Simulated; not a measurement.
Debugging harmonic frequencies at the relaxed geometry of FH2IOSi, SMILES O[SiH](F)I (the Python package of the program (0.2.0)).

Input file `fh2iosi.xyz`:
```text
6

O    -0.87260    0.34760   -0.90410
Si    0.38560    0.07720    0.04600
F     0.09800    0.83480    1.42160
I     0.56350   -2.31210    0.43960
H    -1.76320    0.39770   -0.45810
H     1.63080    0.59080   -0.59120
```

Script `run_freq.py`:
```python
"""Vibrations of FH2IOSi."""

import warnings

import dft as az
from ase import Atoms
from ase.thermochemistry import IdealGasThermo
import numpy as np

BASIS = "def2-SVP"
FUNCTIONAL = "b3lyp"

warnings.simplefilter("ignore", az.DeckWarning)

system = az.Crystal.molecule_from_extxyz("fh2iosi.xyz")

base = (
    system.calculation()
    .basis(gaussian=BASIS)
    .functional(FUNCTIONAL)
)
symbols = [site.symbol for site in system.cartesian_sites]
start = np.array([site.position_ang for site in system.cartesian_sites], dtype=float)
rep = base.relax(force_tolerance=0.003, max_steps=30).report
end = np.array(rep["positions_ang"])

print("bond        before    after (A)")
for i, j in [(0, 1), (0, 4), (1, 2), (1, 3), (1, 5)]:
    d0, d1 = (np.linalg.norm(xyz[i] - xyz[j]) for xyz in (start, end))
    print(f"{symbols[i]}{i}-{symbols[j]}{j}".ljust(10), f"{d0:8.4f} {d1:8.4f}")
for i, j, k in [(1, 0, 4), (0, 1, 2), (0, 1, 3), (0, 1, 5), (2, 1, 3), (2, 1, 5), (3, 1, 5)]:
    u, v = end[i] - end[j], end[k] - end[j]
    print(f"angle {symbols[i]}{i}-{symbols[j]}{j}-{symbols[k]}{k}: {np.degrees(np.arccos(np.clip(u @ v / np.linalg.norm(u) / np.linalg.norm(v), -1, 1))):.2f} deg")

# frequencies need a stationary point, so they are taken at the relaxed geometry
minimum = az.Crystal.molecule()
for symbol, xyz in zip(symbols, end):
    minimum = minimum.atom(symbol, xyz.tolist())
vibrating = (
    minimum.calculation()
    .basis(gaussian=BASIS)
    .functional(FUNCTIONAL)
    .phonons(temperatures=(100, 500, 100))
)
vib = vibrating.run().report["vibrations"]
sums = vib["harmonic_sums"]
modes = [m["omega_inv_cm"] for m in sums["modes_at_gamma"] if m["rigid_motion"] == "no"]
print("frequencies (1/cm):", " ".join(f"{w:.0f}" for w in modes))
print("imaginary modes:", sum(w < 0 for w in modes), " zero-point energy:", round(sums["zero_point_energy_ev"], 4), "eV")
# rigid rotor and ideal gas, symmetry number taken as one
gas = IdealGasThermo(vib_energies=[w / 8065.544 for w in modes if w > 0], geometry="linear" if len(modes) == 3 * len(symbols) - 5 else "nonlinear",
                     atoms=Atoms(symbols, positions=end), symmetrynumber=1, spin=0.0)
print(f"H(298 K) - E = {gas.get_enthalpy(298.15, verbose=False):.4f} eV")
print(f"S(298 K, 1 bar) = {96485.33 * gas.get_entropy(298.15, 1e5, verbose=False):.1f} J/(mol K) with symmetry number 1")
```

Output of `python run_freq.py`:
```text
Traceback (most recent call last):
  File "run_freq.py", line 24, in <module>
    rep = base.relax(force_tolerance=0.003, max_steps=30).report
          ^^^^^^^^^^^^^^^^^^^^^^^^^^^^^^^^^^^^^^^^^^^^^^^^^^^^^^
AttributeError: 'Calculation' object has no attribute 'report'
```

What is wrong, and how is it mended?

The fault: the calculation is never run. The cap on steps that the faulty run carried goes too. The change:

```diff
--- before
+++ after
@@ -23,3 +23,3 @@
 start = np.array([site.position_ang for site in system.cartesian_sites], dtype=float)
-rep = base.relax(force_tolerance=0.003, max_steps=30).report
+rep = base.relax(force_tolerance=0.003).run().report
 end = np.array(rep["positions_ang"])
```

The mended script runs so:

```console
$ python run_freq.py
bond        before    after (A)
O0-Si1       1.5996   1.6418
O0-H4        0.9973   0.9654
Si1-F2       1.5965   1.6194
Si1-I3       2.4280   2.4595
Si1-H5       1.4901   1.4711
angle Si1-O0-H4: 119.50 deg
angle O0-Si1-F2: 110.68 deg
angle O0-Si1-I3: 111.56 deg
angle O0-Si1-H5: 107.95 deg
angle F2-Si1-I3: 106.32 deg
angle F2-Si1-H5: 109.23 deg
angle I3-Si1-H5: 111.10 deg
frequencies (1/cm): 165 197 275 337 386 749 817 842 889 975 2330 3868
imaginary modes: 0  zero-point energy: 0.7334 eV
H(298 K) - E = 0.9087 eV
S(298 K, 1 bar) = 329.4 J/(mol K) with symmetry number 1
```

The frequencies are harmonic and unscaled, in a modest basis. The result belongs to the one conformer reached from this start, and soft torsions count as harmonic oscillators. def2 sets replace the cores of elements past krypton by effective core potentials. b3lyp holds the VWN-RPA fit, as in Gaussian; the form of ORCA and Turbomole is b3lyp5. The entropy takes a symmetry number of 1; a symmetric molecule's is lower by R ln(sigma). Wall time of the script: 2.4 min on 1 thread of Arm Neoverse V1, with other jobs on the host, peak memory 0.3 GiB.

(A comment or docstring line of the script was reworded after the run, the code is as it ran; lines on the test bed's own set-up are left out of the output.)
